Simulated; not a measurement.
# GaMo: a trial structure relaxed, part 2 of 3

The task: take a trial cell of GaMo to zero force and stress.

DFT PBE, scalar-relativistic, plane waves, PAW.

### Step 3. Coarse relaxation

File input.yaml:

```yaml
crystal:
  lattice:
    - [3.79084315, 0.0, 0.0]
    - [-1.89542157, 3.28296647, 0.0]
    - [0.0, 0.0, 5.29194101]
  atoms:
    - { symbol: Ga, position: [0.33333333, 0.66666667, 0.25] }
    - { symbol: Ga, position: [0.66666667, 0.33333333, 0.75] }
    - { symbol: Mo, position: [0.0, 0.0, 0.0] }
    - { symbol: Mo, position: [0.0, 0.0, 0.5] }
basis:
  ecutwfc: 420
kpoints:
  mp_grid: { grid: [6, 6, 4] }
hamiltonian:
  xc: pbe
scf:
  occupations: { method: gaussian, width: 0.1 }
  lower_state_search: "off"
output:
  forces: true
  stress: true
  eigenvalues: true
relax:
  adjacent_minimum: "off"
  f_tol: 0.04
  max_steps: 70
  cell: { stress_tol: 0.4 }
```

Started as:

```
$ dft run input.yaml --threads 1 --pin off --max-ram 2560MiB --backend cpu --events-out ev --progress --plain --runs-dir out
```

What it wrote:

```text
Warning: RAYON_NUM_THREADS=1 ignored (pool sized by the plan → 1); use --threads N
Engine: dft, x86_64-unknown-linux-gnu
Pseudopotentials: kind: paw
Pseudopotential: Ga, paw, valence charge 13, recommended cutoff 420 eV (normal), Ga.paw
Pseudopotential: Mo, paw, valence charge 14, recommended cutoff 420 eV (normal), Mo.paw
Functional definition: PBE
  parameter kappa = 0.804
  parameter beta = 0.06672455060314922
  exchange = pbe_x(kappa = kappa, mu = beta*pi^2/3)
  correlation = pbe_c(beta = beta)
Crystal: 4 atoms, lattice volume = 65.859 Å³
Basis set: ecut = 420 eV, 1277 PW (Γ), exchange–correlation on 54×54×72 points (8 copies of the dense FFT grid, shifted against one another)
Bands: 33, of which v1, the nominal top of the filled ones, is band 27 counted from 1 (26 counted from 0)
Symmetry: 24 space group operations
Space group: P63/mmc (ITA 194), of the structure as read, at distance tolerance 4.0e-5 Å
k-points: 21 of 144
Non-local potential: Ga, projectors of the file, l = 0: 2, l = 1: 2, l = 2: 3, l = 3: 1
Non-local potential: Mo, projectors of the file, l = 0: 3, l = 1: 2, l = 2: 2, l = 3: 1
PAW form: soft (Blöchl's): semilocal exchange-correlation on the pseudo side does not see the compensation charge
PAW one-centre angular grid: Ga, 590 points (default); XC on 64 Gauss nodes
PAW one-centre angular grid: Mo, 590 points (default); XC on 64 Gauss nodes
Initial density: superposition of atomic densities (neutral atoms: chi_scale 0, normalization atom), corrected by the library's trained network
Initial wavefunctions: pseudopotential atomic-orbital guess
Functional: x = pbe(κ = 0.804, μ = 0.2195149727645171), c = pbe(β = 0.06672455060314922)
SCF iter   1: F=—  HF=-17475.213589 eV  |F-HF|=—  |Δ(HF+E_count)|=         —  Δρ=6.40e-3  dr2=2.03e-2  ethr=1.77e-3  ⟨swp⟩=5.2  Hψ=2592  notcnv=0
preconditioner: auto → Kerker (q_TF=auto, 2.639 Å⁻¹)  [metal: Δε(μ)=0.043 eV  Ē_g=11.094 eV  σ=0.100 eV  W_gap=0.23  n_scr=22 (ndim 8)  ℏωp=28.2 eV  f_vac=0.000  D(μ)=2.77/eV (n_scr^D=22)]
SCF iter   2: F=—  HF=-17475.209418 eV  |F-HF|=—  |Δ(HF+E_count)|=   4.17e-3  Δρ=3.20e-3  dr2=6.27e-3  ethr=3.76e-5  ⟨swp⟩=1.7  Hψ=905  notcnv=0
SCF iter   3: F=—  HF=-17475.208085 eV  |F-HF|=—  |Δ(HF+E_count)|=   1.33e-3  Δρ=8.46e-4  dr2=3.32e-4  ethr=1.16e-5  ⟨swp⟩=2.0  Hψ=1175  notcnv=0
SCF iter   4: F=—  HF=-17475.207858 eV  |F-HF|=—  |Δ(HF+E_count)|=   2.27e-4  Δρ=4.03e-4  dr2=1.03e-4  ethr=6.15e-7  ⟨swp⟩=2.3  Hψ=1135  notcnv=0
SCF iter   5: F=—  HF=-17475.207840 eV  |F-HF|=—  |Δ(HF+E_count)|=   1.75e-5  Δρ=1.12e-4  dr2=1.15e-5  ethr=1.91e-7  ⟨swp⟩=2.8  Hψ=1081  notcnv=0
SCF iter   6: F=—  HF=-17475.207866 eV  |F-HF|=—  |Δ(HF+E_count)|=   2.54e-5  Δρ=2.87e-5  dr2=7.27e-7  ethr=2.14e-8  ⟨swp⟩=2.2  Hψ=1110  notcnv=0
SCF iter   7: F=-17475.207866 eV  HF=-17475.207866 eV  |F-HF|=1.00e-8  |Δ(HF+E_count)|=   1.39e-7  Δρ=5.12e-6  dr2=1.68e-8  ethr=1.85e-10  ⟨swp⟩=6.9  Hψ=2657  notcnv=0
SCF 1 converged in 7 iterations: F = -17475.207866 eV  dr2 = 1.68e-8
relax step   1: F+E_penalty+E_count = -17475.20786573 eV  Δ(F+E_penalty+E_count) = +0.000e0 eV  max|allowed force component| = 2.197e-17 eV/Å  Δτ_max = 0.0000 Å  P = +15.326 GPa  Ω = 65.859 Å³  (7 SCF iters, dr2 threshold 1.00e-7 eV, accepted)
Crystal: 4 atoms, lattice volume = 71.443 Å³
Basis set: ecut = 420 eV, 1411 PW (Γ), exchange–correlation on 54×54×72 points (8 copies of the dense FFT grid, shifted against one another)
Initial density: handed on by an earlier stage of this run
Initial wavefunctions: those handed on with the density
iter 1 solved again at ethr=1.39e-5 eV; its pass at ethr=3.10e-3 eV (dr2=7.53e-3 eV) is discarded
SCF iter   1: F=—  HF=-17475.538558 eV  |F-HF|=—  |Δ(HF+E_count)|=         —  Δρ=4.32e-3  dr2=7.70e-3  ethr=1.39e-5  ⟨swp⟩=1.6  Hψ=3883  notcnv=0
preconditioner: auto → Kerker (q_TF=auto, 2.604 Å⁻¹)  [metal: Δε(μ)=0.062 eV  Ē_g=10.731 eV  σ=0.100 eV  W_gap=0.34  n_scr=22 (ndim 8)  ℏωp=27.1 eV  f_vac=0.000  D(μ)=2.66/eV (n_scr^D=22)]
SCF iter   2: F=—  HF=-17475.538622 eV  |F-HF|=—  |Δ(HF+E_count)|=   6.39e-5  Δρ=2.56e-3  dr2=2.94e-3  ethr=1.39e-5  ⟨swp⟩=1.0  Hψ=693  notcnv=0
SCF iter   3: F=—  HF=-17475.538608 eV  |F-HF|=—  |Δ(HF+E_count)|=   1.41e-5  Δρ=4.08e-4  dr2=1.02e-4  ethr=5.44e-6  ⟨swp⟩=2.9  Hψ=1218  notcnv=0
SCF iter   4: F=—  HF=-17475.538563 eV  |F-HF|=—  |Δ(HF+E_count)|=   4.50e-5  Δρ=3.03e-4  dr2=4.50e-5  ethr=1.88e-7  ⟨swp⟩=2.4  Hψ=1245  notcnv=0
SCF iter   5: F=—  HF=-17475.538576 eV  |F-HF|=—  |Δ(HF+E_count)|=   1.31e-5  Δρ=7.92e-5  dr2=6.19e-6  ethr=8.33e-8  ⟨swp⟩=2.3  Hψ=1032  notcnv=0
SCF iter   6: F=—  HF=-17475.538577 eV  |F-HF|=—  |Δ(HF+E_count)|=   9.31e-7  Δρ=2.65e-5  dr2=7.98e-7  ethr=1.15e-8  ⟨swp⟩=2.4  Hψ=952  notcnv=0
SCF iter   7: F=-17475.538577 eV  HF=-17475.538577 eV  |F-HF|=3.90e-9  |Δ(HF+E_count)|=   1.54e-7  Δρ=5.68e-6  dr2=2.71e-8  ethr=7.41e-10  ⟨swp⟩=4.6  Hψ=2672  notcnv=0
SCF 2 converged in 7 iterations: F = -17475.538577 eV  dr2 = 2.71e-8
relax step   2: F+E_penalty+E_count = -17475.53857700 eV  Δ(F+E_penalty+E_count) = -3.307e-1 eV  max|allowed force component| = 3.123e-17 eV/Å  Δτ_max = 0.0000 Å  P = +1.032 GPa  Ω = 71.443 Å³  energy of the carried Pulay correction = -1.791e-3 eV  (7 SCF iters, dr2 threshold 4.00e-7 eV, accepted)
Crystal: 4 atoms, lattice volume = 71.724 Å³
Basis set: ecut = 420 eV, 1399 PW (Γ), exchange–correlation on 54×54×72 points (8 copies of the dense FFT grid, shifted against one another)
iter 1 solved again at ethr=8.01e-6 eV; its pass at ethr=3.10e-3 eV (dr2=4.32e-3 eV) is discarded
SCF iter   1: F=—  HF=-17475.567090 eV  |F-HF|=—  |Δ(HF+E_count)|=         —  Δρ=2.09e-3  dr2=4.33e-3  ethr=8.01e-6  ⟨swp⟩=1.9  Hψ=3827  notcnv=0
preconditioner: auto → Kerker (q_TF=auto, 2.602 Å⁻¹)  [metal: Δε(μ)=0.027 eV  Ē_g=10.680 eV  σ=0.100 eV  W_gap=0.15  n_scr=22 (ndim 8)  ℏωp=27.0 eV  f_vac=0.000  D(μ)=3.46/eV (n_scr^D=34)]
SCF iter   2: F=—  HF=-17475.566553 eV  |F-HF|=—  |Δ(HF+E_count)|=   5.38e-4  Δρ=1.27e-3  dr2=1.72e-3  ethr=8.01e-6  ⟨swp⟩=1.0  Hψ=693  notcnv=0
SCF iter   3: F=—  HF=-17475.566188 eV  |F-HF|=—  |Δ(HF+E_count)|=   3.64e-4  Δρ=2.05e-4  dr2=2.34e-5  ethr=3.18e-6  ⟨swp⟩=2.0  Hψ=873  notcnv=0
SCF iter   4: F=—  HF=-17475.566191 eV  |F-HF|=—  |Δ(HF+E_count)|=   2.84e-6  Δρ=1.11e-4  dr2=6.18e-6  ethr=4.34e-8  ⟨swp⟩=2.2  Hψ=1255  notcnv=0
SCF iter   5: F=—  HF=-17475.566187 eV  |F-HF|=—  |Δ(HF+E_count)|=   3.74e-6  Δρ=4.96e-5  dr2=1.62e-6  ethr=1.14e-8  ⟨swp⟩=2.0  Hψ=913  notcnv=0
SCF iter   6: F=-17475.566187 eV  HF=-17475.566187 eV  |F-HF|=5.87e-8  |Δ(HF+E_count)|=   4.83e-7  Δρ=1.17e-5  dr2=1.28e-7  ethr=7.41e-10  ⟨swp⟩=3.5  Hψ=3010  notcnv=0
SCF 3 converged in 6 iterations: F = -17475.566187 eV  dr2 = 1.28e-7
relax step   3: F+E_penalty+E_count = -17475.56618694 eV  Δ(F+E_penalty+E_count) = -2.761e-2 eV  max|allowed force component| = 5.089e-17 eV/Å  Δτ_max = 0.0000 Å  P = -0.211 GPa  Ω = 71.724 Å³  energy of the carried Pulay correction = -1.871e-3 eV  (6 SCF iters, dr2 threshold 4.00e-7 eV, accepted)
[... from here on, the SCF cycles and remarks between the steps are left out ...]
relax step   4: F+E_penalty+E_count = -17475.61632650 eV  Δ(F+E_penalty+E_count) = -5.014e-2 eV  max|allowed force component| = 6.939e-17 eV/Å  Δτ_max = 0.0000 Å  P = +0.449 GPa  Ω = 70.918 Å³  energy of the carried Pulay correction = -1.610e-3 eV  (6 SCF iters, dr2 threshold 4.00e-7 eV, accepted)
relax step   5: F+E_penalty+E_count = -17475.74080698 eV  Δ(F+E_penalty+E_count) = -1.245e-1 eV  max|allowed force component| = 6.708e-17 eV/Å  Δτ_max = 0.0000 Å  P = +0.086 GPa  Ω = 70.098 Å³  energy of the carried Pulay correction = -1.335e-3 eV  (7 SCF iters, dr2 threshold 4.00e-7 eV, accepted)
relax step   6: F+E_penalty+E_count = -17475.84514386 eV  Δ(F+E_penalty+E_count) = -1.043e-1 eV  max|allowed force component| = 1.180e-16 eV/Å  Δτ_max = 0.0000 Å  P = +0.303 GPa  Ω = 68.863 Å³  energy of the carried Pulay correction = -9.231e-4 eV  (7 SCF iters, dr2 threshold 4.00e-7 eV, accepted)
relax step   7: F+E_penalty+E_count = -17476.05378931 eV  Δ(F+E_penalty+E_count) = -2.086e-1 eV  max|allowed force component| = 1.619e-16 eV/Å  Δτ_max = 0.0000 Å  P = -0.095 GPa  Ω = 67.449 Å³  energy of the carried Pulay correction = -4.451e-4 eV  (7 SCF iters, dr2 threshold 4.00e-7 eV, accepted)
relax step   8: F+E_penalty+E_count = -17476.28937390 eV  Δ(F+E_penalty+E_count) = -2.356e-1 eV  max|allowed force component| = 1.133e-16 eV/Å  Δτ_max = 0.0000 Å  P = +0.143 GPa  Ω = 65.573 Å³  energy of the carried Pulay correction = +1.984e-4 eV  (7 SCF iters, dr2 threshold 4.00e-7 eV, accepted)
relax step   9: F+E_penalty+E_count = -17476.42740150 eV  Δ(F+E_penalty+E_count) = -1.380e-1 eV  max|allowed force component| = 1.735e-16 eV/Å  Δτ_max = 0.0000 Å  P = +0.545 GPa  Ω = 63.455 Å³  energy of the carried Pulay correction = +9.444e-4 eV  (7 SCF iters, dr2 threshold 4.00e-7 eV, accepted)
relax step  10: F+E_penalty+E_count = -17476.44128515 eV  Δ(F+E_penalty+E_count) = -1.388e-2 eV  max|allowed force component| = 1.365e-16 eV/Å  Δτ_max = 0.0000 Å  P = -0.686 GPa  Ω = 62.986 Å³  energy of the carried Pulay correction = +1.117e-3 eV  (6 SCF iters, dr2 threshold 4.00e-7 eV, accepted)
relax step  11: F+E_penalty+E_count = -17476.44182230 eV  Δ(F+E_penalty+E_count) = -5.372e-4 eV  max|allowed force component| = 3.469e-17 eV/Å  Δτ_max = 0.0000 Å  P = +0.120 GPa  Ω = 62.701 Å³  energy of the carried Pulay correction = +1.217e-3 eV  (6 SCF iters, dr2 threshold 4.00e-7 eV, accepted)
relax step  12: F+E_penalty+E_count = -17476.89146274 eV  Δ(F+E_penalty+E_count) = -4.496e-1 eV  max|allowed force component| = 3.932e-17 eV/Å  Δτ_max = 0.0000 Å  P = +7.493 GPa  Ω = 62.701 Å³  stress off target by 2.06e1 GPa  SCF on the basis re-selected at this cell (its energy is not comparable with the rows above)  (7 SCF iters)
relax step  13: F+E_penalty+E_count = -17477.15447286 eV  Δ(F+E_penalty+E_count) = -2.630e-1 eV  max|allowed force component| = 1.249e-16 eV/Å  Δτ_max = 0.0000 Å  P = +5.482 GPa  Ω = 62.725 Å³  energy of the carried Pulay correction = +7.545e-5 eV  (6 SCF iters, dr2 threshold 4.00e-7 eV, accepted)
relax step  14: F+E_penalty+E_count = -17477.37896787 eV  Δ(F+E_penalty+E_count) = -2.245e-1 eV  max|allowed force component| = 1.850e-17 eV/Å  Δτ_max = 0.0000 Å  P = +3.625 GPa  Ω = 62.827 Å³  energy of the carried Pulay correction = +1.205e-4 eV  (6 SCF iters, dr2 threshold 4.00e-7 eV, accepted)
relax step  15: F+E_penalty+E_count = -17477.65115220 eV  Δ(F+E_penalty+E_count) = -2.722e-1 eV  max|allowed force component| = 6.245e-17 eV/Å  Δτ_max = 0.0000 Å  P = +4.707 GPa  Ω = 61.851 Å³  energy of the carried Pulay correction = +5.633e-4 eV  (7 SCF iters, dr2 threshold 4.00e-7 eV, accepted)
relax step  16: F+E_penalty+E_count = -17477.86523056 eV  Δ(F+E_penalty+E_count) = -2.141e-1 eV  max|allowed force component| = 8.789e-17 eV/Å  Δτ_max = 0.0000 Å  P = +5.114 GPa  Ω = 61.191 Å³  energy of the carried Pulay correction = +8.915e-4 eV  (6 SCF iters, dr2 threshold 4.00e-7 eV, accepted)
relax step  17: F+E_penalty+E_count = -17477.96568612 eV  Δ(F+E_penalty+E_count) = -1.005e-1 eV  max|allowed force component| = 5.320e-17 eV/Å  Δτ_max = 0.0000 Å  P = +1.325 GPa  Ω = 62.063 Å³  energy of the carried Pulay correction = +6.515e-4 eV  (6 SCF iters, dr2 threshold 4.00e-7 eV, accepted)
relax step  18: F+E_penalty+E_count = -17477.97441817 eV  Δ(F+E_penalty+E_count) = -8.732e-3 eV  max|allowed force component| = 7.401e-17 eV/Å  Δτ_max = 0.0000 Å  P = +0.263 GPa  Ω = 62.298 Å³  energy of the carried Pulay correction = +5.987e-4 eV  (6 SCF iters, dr2 threshold 4.00e-7 eV, accepted)
relax step  19: F+E_penalty+E_count = -17478.00094714 eV  Δ(F+E_penalty+E_count) = -2.653e-2 eV  max|allowed force component| = 1.110e-16 eV/Å  Δτ_max = 0.0000 Å  P = +0.993 GPa  Ω = 62.298 Å³  stress off target by 2.27e0 GPa  SCF on the basis re-selected at this cell (its energy is not comparable with the rows above)  (6 SCF iters)
relax step  20: F+E_penalty+E_count = -17478.00405499 eV  Δ(F+E_penalty+E_count) = -3.108e-3 eV  max|allowed force component| = 9.946e-17 eV/Å  Δτ_max = 0.0000 Å  P = +0.020 GPa  Ω = 62.620 Å³  energy of the carried Pulay correction = -1.027e-4 eV  (6 SCF iters, dr2 threshold 4.00e-7 eV, accepted)
iter 1 solved again at ethr=1.85e-8 eV; its pass at ethr=3.10e-3 eV (dr2=9.99e-6 eV) is discarded
SCF iter   1: F=—  HF=-17478.004128 eV  |F-HF|=—  |Δ(HF+E_count)|=         —  Δρ=1.21e-4  dr2=2.10e-7  ethr=1.85e-8  ⟨swp⟩=3.0  Hψ=4398  notcnv=0
preconditioner: auto → Kerker (q_TF=auto, 2.662 Å⁻¹)  [metal: Δε(μ)=0.087 eV  Ē_g=11.413 eV  σ=0.100 eV  W_gap=0.45  n_scr=24 (ndim 8)  ℏωp=28.9 eV  f_vac=0.000  D(μ)=2.83/eV (n_scr^D=24)]
SCF iter   2: F=—  HF=-17478.004151 eV  |F-HF|=—  |Δ(HF+E_count)|=   2.32e-5  Δρ=6.16e-5  dr2=6.00e-8  ethr=3.89e-10  ⟨swp⟩=1.3  Hψ=797  notcnv=0
SCF iter   3: F=—  HF=-17478.004156 eV  |F-HF|=—  |Δ(HF+E_count)|=   5.21e-6  Δρ=2.03e-6  dr2=1.22e-9  ethr=1.11e-10  ⟨swp⟩=2.0  Hψ=913  notcnv=0
iter 4 did not close the SCF: its close was put off for the readings that it lacked (scf_convergence_deferred on its scf_iter line)
SCF iter   4: F=-17478.004156 eV  HF=-17478.004156 eV  |F-HF|=9.93e-10  |Δ(HF+E_count)|=  8.77e-10  Δρ=1.19e-6  dr2=3.27e-10  ethr=2.26e-12  ⟨swp⟩=2.0  Hψ=1076  notcnv=0
iter 5 did not close the SCF: its close was put off for the readings that it lacked (scf_convergence_deferred on its scf_iter line)
SCF iter   5: F=-17478.004156 eV  HF=-17478.004156 eV  |F-HF|=3.64e-12  |Δ(HF+E_count)|=   1.11e-9  Δρ=1.84e-7  dr2=2.55e-11  ethr=1.00e-12  ⟨swp⟩=2.0  Hψ=952  notcnv=0
SCF iter   6: F=-17478.004156 eV  HF=-17478.004156 eV  |F-HF|=0.00e0  |Δ(HF+E_count)|=    0.00e0  Δρ=6.21e-8  dr2=2.72e-12  ethr=1.00e-12  ⟨swp⟩=2.0  Hψ=1629  notcnv=0
SCF 21 converged in 6 iterations: F = -17478.004156 eV  dr2 = 2.72e-12
relax step  21: F+E_penalty+E_count = -17478.00415640 eV  Δ(F+E_penalty+E_count) = -1.014e-4 eV  max|allowed force component| = 4.395e-17 eV/Å  Δτ_max = 0.0000 Å  P = +0.019 GPa  Ω = 62.620 Å³  stress off target by 3.72e-1 GPa  SCF on the basis re-selected at this cell (its energy is not comparable with the rows above)  (6 SCF iters)
basis re-selected at this cell: Δ(F+E_penalty+E_count) = -1.014e-4 eV, ΔP = -0.001 GPa vs the last step (what re-selecting the basis moved, of the pressure what is left beyond the Pulay correction that the steps carried, after the strain that the cell walked since its last selection, with what the two solves' SCF thresholds leave and, on support functions, any second-order correction that the steps lacked; it is no measure of the basis error at this ecutwfc). This SCF's stress stands 3.72e-1 GPa from its target on what of the cell is left free (relax.cell.stress_tol is 4.00e-1 GPa) and its largest allowed force component is 4.39e-17 eV/Å (relax.f_tol is 4.00e-2 eV/Å): within both
SCF converged after 6 iterations
Free energy (F): -17478.004156 eV
Harris-Foulkes:  -17478.004156 eV  (|F-HF|=0.00e0)
Internal energy: -17477.990030 eV  (E = F + TS)
E sigma→0 (E₀):  -17477.997093 eV
Entropy (-TS):   -0.014127 eV (-3.532 meV/atom)
Fermi energy:    16.429082 eV
--- Per-component energies (eV) ---
  E_band       = -126.269931
  E_kinetic    = 1113.271313
  E_local      = -4873.030989  (includes V_loc(G=0)·N_el)
  E_nonlocal   = 1132.335956
  E_hartree    = 2090.257452
  E_xc         = -506.305185
  E_vxc        = -575.476802  (∫ρ·V_xc dr)
  E_paw        = -10376.589455  (= ΣΔE_a)
  E_vpaw       = -1103.884194  (= ΣTr[D̂ρ^β])
  E_aug_tail   = -0.000175  (compensation charges beyond the density's cutoff)
  E_ewald      = -6057.928946
  E_smearing   = -0.014127  (= −TS)
  E_closure    = -0.000000  (closes the sum)
  Σ components = -17478.004156   (vs F -17478.004156, Δ=0.00e0)
--- Forces (eV/Å), atoms counted from 1 ---
  atom   1  Ga     0.00000000    -0.00000000    -0.00000000
  atom   2  Ga    -0.00000000     0.00000000     0.00000000
  atom   3  Mo    -0.00000000     0.00000000     0.00000000
  atom   4  Mo    -0.00000000     0.00000000     0.00000000
  max |Σ_I F_I| component: 1.85e-17 eV/Å
--- Stress (GPa, compression-positive) ---
       -0.157335       0.000000      -0.000000
        0.000000      -0.157335       0.000000
       -0.000000       0.000000       0.371587
  P = ⅓ Tr σ = 0.0190 GPa (0.190 kbar)
--- Band table (eV; the first three rows and the last of 21) ---
  k-point 0: bands = ["-44.5455", "-44.5452", "-18.7397", "-18.7241", "-18.1342", "-18.1342", "-18.1341", "-18.1341", "1.7866", "1.7898", "1.7898", "1.7957", "1.7957", "1.7984", "1.9892", "1.9892", "2.0020", "2.0020", "5.8722", "7.2117", "10.3380", "12.6301", "14.3398", "15.0051", "15.8003", "15.8003", "15.9091", "15.9091", "17.8581", "17.8581", "18.0236", "18.0236", "22.0263"]
  k-point 1: bands = ["-44.5454", "-44.5452", "-18.7374", "-18.7263", "-18.1342", "-18.1342", "-18.1341", "-18.1341", "1.7883", "1.7906", "1.7906", "1.7948", "1.7948", "1.7967", "1.9911", "1.9911", "2.0001", "2.0001", "6.0134", "6.9244", "10.7717", "12.3748", "14.3781", "14.8081", "15.8164", "15.8164", "15.8933", "15.8933", "17.8807", "17.8807", "17.9976", "17.9976", "22.6087"]
  k-point 2: bands = ["-44.5453", "-44.5453", "-18.7319", "-18.7319", "-18.1341", "-18.1341", "-18.1341", "-18.1341", "1.7925", "1.7925", "1.7927", "1.7927", "1.7927", "1.7927", "1.9957", "1.9957", "1.9957", "1.9957", "6.4066", "6.4066", "11.6478", "11.6478", "14.5221", "14.5221", "15.8550", "15.8550", "15.8550", "15.8550", "17.9375", "17.9375", "17.9375", "17.9375", "23.9665"]
  k-point 20: bands = ["-44.4153", "-44.4153", "-18.7070", "-18.7070", "-18.7057", "-18.7057", "-18.5814", "-18.5814", "1.8532", "1.8532", "1.8535", "1.8535", "1.8828", "1.8828", "1.8835", "1.8835", "1.9945", "1.9945", "12.0695", "12.0695", "13.1290", "13.1290", "14.0087", "14.0087", "14.2502", "14.2502", "15.1535", "15.1535", "18.7578", "18.7578", "18.8146", "18.8146", "19.1940"]
--- Relaxed structure (18 steps of the walk, 18 accepted, 3 SCFs on fresh bases) ---
  F+E_penalty+E_count = -17478.00415640 eV   max|allowed force component| = 4.395e-17 eV/Å   (the final SCF, on the basis selected at the relaxed cell)
  cell:  # Å, volume = 62.6199 Å³
    - [2.8885602897204836, -2.199657348842074e-9, 0.0]
    - [-1.444280142955283, 2.5015665923607058, 0.0]
    - [0.0, 0.0, 8.66600037358767]
  atoms:
    - { symbol: Ga, position: [0.33333333333333337, 0.6666666666666665, 0.25] }
    - { symbol: Ga, position: [0.6666666666666669, 0.3333333333333333, 0.75] }
    - { symbol: Mo, position: [-3.581791166035951e-34, -3.369761019978902e-34, -1.4423586047002036e-36] }
    - { symbol: Mo, position: [-4.330431319301883e-34, 6.129963049319901e-35, 0.5] }
```

Run time: 31 s. Hardware: 1 thread of INTEL XEON PLATINUM 8581C at 2.30GHz (Emerald Rapids), shared host; peak memory 0.41 GiB.

Relaxation path:

```csv
step,energy from step 1 (eV/cell),largest force component (eV/Å),pressure (GPa),volume (Å³)
1,0.0000,0.0000,15.33,65.86
2,-0.3307,0.0000,1.03,71.44
3,-0.3583,0.0000,-0.21,71.72
4,-0.4085,0.0000,0.45,70.92
5,-0.5329,0.0000,0.09,70.10
6,-0.6373,0.0000,0.30,68.86
7,-0.8459,0.0000,-0.09,67.45
8,-1.0815,0.0000,0.14,65.57
9,-1.2195,0.0000,0.54,63.46
10,-1.2334,0.0000,-0.69,62.99
11,-1.2340,0.0000,0.12,62.70
12,-1.6836,0.0000,7.49,62.70
13,-1.9466,0.0000,5.48,62.72
14,-2.1711,0.0000,3.63,62.83
15,-2.4433,0.0000,4.71,61.85
16,-2.6574,0.0000,5.11,61.19
17,-2.7578,0.0000,1.33,62.06
18,-2.7666,0.0000,0.26,62.30
19,-2.7931,0.0000,0.99,62.30
20,-2.7962,0.0000,0.02,62.62
21,-2.7963,0.0000,0.02,62.62
```

Step 1 is the start. Steps 12, 19, 21 each repeat the geometry before them on a plane-wave basis chosen anew, so the energy can jump there without any move.

|  | before | after | change |
| --- | --- | --- | --- |
| a (Å) | 3.791 | 2.889 | -23.8 % |
| b (Å) | 3.791 | 2.889 | -23.8 % |
| c (Å) | 5.292 | 8.666 | +63.8 % |
| volume (Å³/atom) | 16.46 | 15.65 | -4.9 % |
| shortest distance (Å) | 2.557 | 2.734 | +6.9 % |
| space group (0.01 Å) | P6_3/mmc | P6_3/mmc | same |

Forces and stress were held to the start's 24 operations: a distortion of lower symmetry was not tested.

[end of part 2 of 3]
